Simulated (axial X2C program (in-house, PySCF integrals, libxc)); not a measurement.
# WTe⁺: EOM-IP-CCSD levels

Wanted for WTe⁺: EOM-IP-CCSD levels, at the two-component level.

Method: two-component X2C with atomic mean-field terms, W dyall-cv3z, Te dyall-cv3z; program: an in-house X2C program for linear molecules on PySCF integrals.

All values are calculated.

**1. Set-up**

File task.json:

```json
{
 "zs": [
  74,
  52
 ],
 "q": 1,
 "bas": [
  "dyall-cv3z",
  "dyall-cv3z"
 ],
 "r0": 2.48,
 "eom": "ip",
 "rq": 0,
 "thr": -1.0,
 "nmax": 95,
 "grid": [
  1,
  0.96,
  1.045,
  0.92,
  1.09,
  1.15
 ]
}
```

Keys: zs atomic numbers; q charge; bas basis sets; r0 starting distance in Å; eom kind of EOM run; thr threshold in hartree for freezing inner shells (an s shell follows its p shell); nmax most natural virtual spinors; grid distances as factors.

The run is started by

```console
$ python soeom.py task.json out
```

Nuclei are Gaussian, cores are contracted, and the Gaunt term is on.

**2. EOM-IP-CCSD at 2.495 Å**

Reference: the closed shell WTe; 12 electrons correlated, 94 virtual spinors; roots sought by Ω: 1/2: 4, 3/2: 3, 5/2: 1.

Output:

```text
two-component X2C + atomic mean field  HF
basis functions 309  fitting functions 1522  grid points 5801
iter        total energy     max residual
   1     -22924.492100771     9.95e+00
   2     -22925.186615082     1.94e-02
   3     -22925.192485621     1.76e-02
   4     -22925.197452622     2.83e-03
   5     -22925.198941746     2.24e-03
   6     -22925.199696494     2.26e-03
   7     -22925.200952539     1.76e-03
   8     -22925.201882932     1.39e-03
   9     -22925.202430717     1.07e-03
  10     -22925.202764981     7.16e-04
  11     -22925.202959898     3.88e-04
  12     -22925.203021821     1.31e-04
  13     -22925.203030453     6.90e-05
  14     -22925.203032975     3.83e-05
  15     -22925.203034085     1.47e-05
  16     -22925.203034253     1.02e-05
  17     -22925.203034288     7.60e-06
  18     -22925.203034301     5.38e-06
  19     -22925.203034307     2.88e-06
  20     -22925.203034308     1.88e-06
converged
one-electron -33079.19787919  Coulomb 9854.07889127  exact exchange -498.17431276  xc functional 0.00000000  nuclear repulsion 816.14184674  atomic mean-field constant -18.05158037
correlated 12  virtual 364  natural virtual 94  E(MP2) -0.286023189  MP2 remainder -0.019430196
iter   CCSD correlation   residual
   1     -0.265848130   2.46e-01
   2     -0.279358227   1.55e-01
   3     -0.289088118   8.54e-02
   4     -0.291796411   4.80e-02
   5     -0.293693401   3.08e-02
   6     -0.294488966   1.86e-02
   7     -0.294834018   1.18e-02
   8     -0.295096466   8.02e-03
   9     -0.295040428   5.81e-03
  10     -0.295154088   4.20e-03
  11     -0.295074489   3.14e-03
  12     -0.295105837   2.24e-03
  13     -0.295100048   1.55e-03
  14     -0.295092847   1.05e-03
  15     -0.295100690   6.69e-04
  16     -0.295096506   4.46e-04
  17     -0.295093938   3.06e-04
  18     -0.295091443   2.24e-04
  19     -0.295084775   1.65e-04
  20     -0.295084537   1.21e-04
  21     -0.295081816   9.00e-05
  22     -0.295081008   6.90e-05
  23     -0.295080752   5.36e-05
  24     -0.295080105   4.04e-05
  25     -0.295079792   3.09e-05
  26     -0.295079491   2.37e-05
  27     -0.295079058   1.84e-05
  28     -0.295079229   1.44e-05
  29     -0.295079051   1.13e-05
  30     -0.295079165   8.29e-06
  31     -0.295079255   6.12e-06
  32     -0.295079275   4.52e-06
(T) -0.025194230  T1 0.1292  D1 0.2545  max T2 0.111
EOM-IP-CCSD roots
2*Omega      energy/Eh   energy/eV  one-particle weight
    1       0.27825194      7.5716      0.852
    1       0.33466251      9.1066      0.861
    1       0.37003073     10.0690      0.906
    1       0.38487847     10.4731      0.047
    3       0.28812041      7.8402      0.870
    3       0.31851279      8.6672      0.859
    3       0.36414849      9.9090      0.002
    5       0.38910710     10.5881      0.000
```

T1 in the output is the amplitude norm over the root of the electron number; divide by √2 for the Lee–Taylor value.

| Ω | vertical IE (eV) | above lowest (cm⁻¹) | spinor | weight |
| --- | --- | --- | --- | --- |
| 1/2 | 7.572 | 0 | 32% W sσ, 26% W dσ, 21% Te pπ | 0.85 |
| 3/2 | 7.840 | 2170 | 50% W dδ, 38% Te pπ | 0.87 |
| 3/2 | 8.667 | 8840 | 42% Te pπ, 27% W dπ, 24% W dδ | 0.86 |
| 1/2 | 9.107 | 12380 | 50% Te pπ, 33% W dπ | 0.86 |
| 1/2 | 10.069 | 20140 | 59% Te pσ, 16% W dσ, 13% W sσ | 0.91 |

Wall time 17 s (1 thread of Arm Neoverse V1, shared host); peak memory 0.84 GiB.

**3. EOM-IP-CCSD at 2.395 Å**

| Ω | vertical IE (eV) | above lowest (cm⁻¹) | spinor | weight |
| --- | --- | --- | --- | --- |
| 1/2 | 7.502 | 0 | 35% W sσ, 30% W dσ, 14% Te pπ | 0.86 |
| 3/2 | 7.809 | 2470 | 70% W dδ, 21% Te pπ | 0.86 |
| 3/2 | 8.836 | 10760 | 51% Te pπ, 28% W dπ, 10% W dδ | 0.89 |
| 1/2 | 9.336 | 14790 | 52% Te pπ, 32% W dπ | 0.88 |
| 1/2 | 10.164 | 21470 | 60% Te pσ, 16% W dσ, 11% W sσ | 0.91 |

Wall time 20 s (1 thread of Arm Neoverse V1, shared host); peak memory 0.93 GiB.

**4. EOM-IP-CCSD at 2.607 Å**

| Ω | vertical IE (eV) | above lowest (cm⁻¹) | spinor | weight |
| --- | --- | --- | --- | --- |
| 1/2 | 7.635 | 0 | 31% Te pπ, 29% W sσ, 20% W dσ | 0.85 |
| 3/2 | 7.780 | 1170 | 57% Te pπ, 25% W dδ, 6% W pπ | 0.89 |
| 3/2 | 8.621 | 7950 | 48% W dδ, 24% Te pπ, 24% W dπ | 0.80 |
| 1/2 | 8.927 | 10420 | 44% Te pπ, 36% W dπ, 9% W dσ | 0.83 |
| 1/2 | 9.962 | 18770 | 57% Te pσ, 16% W dσ, 15% W sσ | 0.90 |

Wall time 20 s (1 thread of Arm Neoverse V1, shared host); peak memory 0.97 GiB.

**5. EOM-IP-CCSD at 2.295 Å**

| Ω | vertical IE (eV) | above lowest (cm⁻¹) | spinor | weight |
| --- | --- | --- | --- | --- |
| 1/2 | 7.431 | 0 | 38% W sσ, 33% W dσ, 9% Te pπ | 0.87 |
| 3/2 | 7.726 | 2380 | 81% W dδ, 12% Te pπ | 0.87 |
| 3/2 | 9.088 | 13360 | 54% Te pπ, 29% W dπ, 6% W pπ | 0.90 |
| 1/2 | 9.612 | 17590 | 52% Te pπ, 32% W dπ, 6% W pπ | 0.89 |
| 1/2 | 10.242 | 22670 | 61% Te pσ, 16% W dσ, 10% W sσ | 0.91 |

Run time: 19 s. Hardware: 1 thread of Arm Neoverse V1, shared host; peak memory 0.97 GiB.

**6. EOM-IP-CCSD at 2.720 Å**

| Ω | vertical IE (eV) | above lowest (cm⁻¹) | spinor | weight |
| --- | --- | --- | --- | --- |
| 3/2 | 7.657 | 0 | 69% Te pπ, 12% W dδ, 6% W pπ | 0.91 |
| 1/2 | 7.674 | 130 | 42% Te pπ, 26% W sσ, 14% W dσ | 0.86 |
| 3/2 | 8.696 | 8380 | 65% W dδ, 21% W dπ, 12% Te pπ | 0.73 |
| 1/2 | 8.839 | 9530 | 39% W dπ, 36% Te pπ, 13% W dσ | 0.78 |
| 1/2 | 9.869 | 17840 | 53% Te pσ, 18% W sσ, 16% W dσ | 0.88 |

Run time: 20 s. Hardware: 1 thread of Arm Neoverse V1, shared host; peak memory 0.97 GiB.

**7. EOM-IP-CCSD at 2.869 Å**

| Ω | vertical IE (eV) | above lowest (cm⁻¹) | spinor | weight |
| --- | --- | --- | --- | --- |
| 3/2 | 7.507 | 0 | 77% Te pπ | 0.91 |
| 1/2 | 7.695 | 1520 | 53% Te pπ, 24% W sσ, 7% W dσ | 0.88 |
| 1/2 | 8.839 | 10740 | 40% W dπ, 25% Te pπ, 16% W dσ | 0.73 |
| 3/2 | 8.871 | 11000 | 75% W dδ, 20% W dπ | 0.67 |
| 1/2 | 9.763 | 18190 | 47% Te pσ, 21% W sσ, 18% W dσ | 0.83 |

Wall time 20 s (1 thread of Arm Neoverse V1, shared host); peak memory 0.97 GiB.

**8. Curves of the states**

Energies in eV from the lowest point of the lowest state; states are followed by energy order within each Ω.

| R (Å) | (1)Ω=1/2 | (1)Ω=3/2 | (2)Ω=3/2 | (2)Ω=1/2 | (3)Ω=1/2 |
| --- | --- | --- | --- | --- | --- |
| 2.295 | 0.1476 | 0.4424 | 1.8039 | 2.3287 | 2.9584 |
| 2.395 | 0.0000 | 0.3064 | 1.3340 | 1.8335 | 2.6620 |
| 2.495 | 0.0785 | 0.3470 | 1.1741 | 1.6135 | 2.5759 |
| 2.607 | 0.3203 | 0.4654 | 1.3066 | 1.6122 | 2.6476 |
| 2.720 | 0.6367 | 0.6203 | 1.6592 | 1.8017 | 2.8315 |
| 2.869 | 1.0859 | 0.8980 | 2.2620 | 2.2299 | 3.1533 |


| state | Te (cm⁻¹) | Re (Å) | ωe (cm⁻¹) |
| --- | --- | --- | --- |
| (1)Ω=1/2 | 0 | 2.402 | 277.8 |
| (3)Ω=1/2 | 20780 | 2.498 | 225.4 |

**9. What came out**

```
                     quantity                            value
       lowest root at 2.495 Å                Ω = 1/2, 7.572 eV
next root led by one particle  Ω = 3/2, about 2170 cm⁻¹ higher
          T1 of the reference                            0.091
      lowest state, Re and ωe              2.402 Å, 277.8 cm⁻¹
```

**Reading.** Removing an electron from the reference determinant of WTe costs 7.57 eV and empties a spinor of 32% W sσ, 26% W dσ, 21% Te pπ. The closed-shell reference lies 1.04 eV above the lowest determinant found, so these energies count from an excited configuration. Errors of 0.1 to 0.3 eV are usual at this size, and roots led by higher excitations are left out, so the list is incomplete, and low states of that kind can be missing. T1 or the largest double amplitude of the reference is raised, which lowers the reliability. The bond is 0.036 Å shorter than in the closed-shell reference at CCSD (2.438 Å).
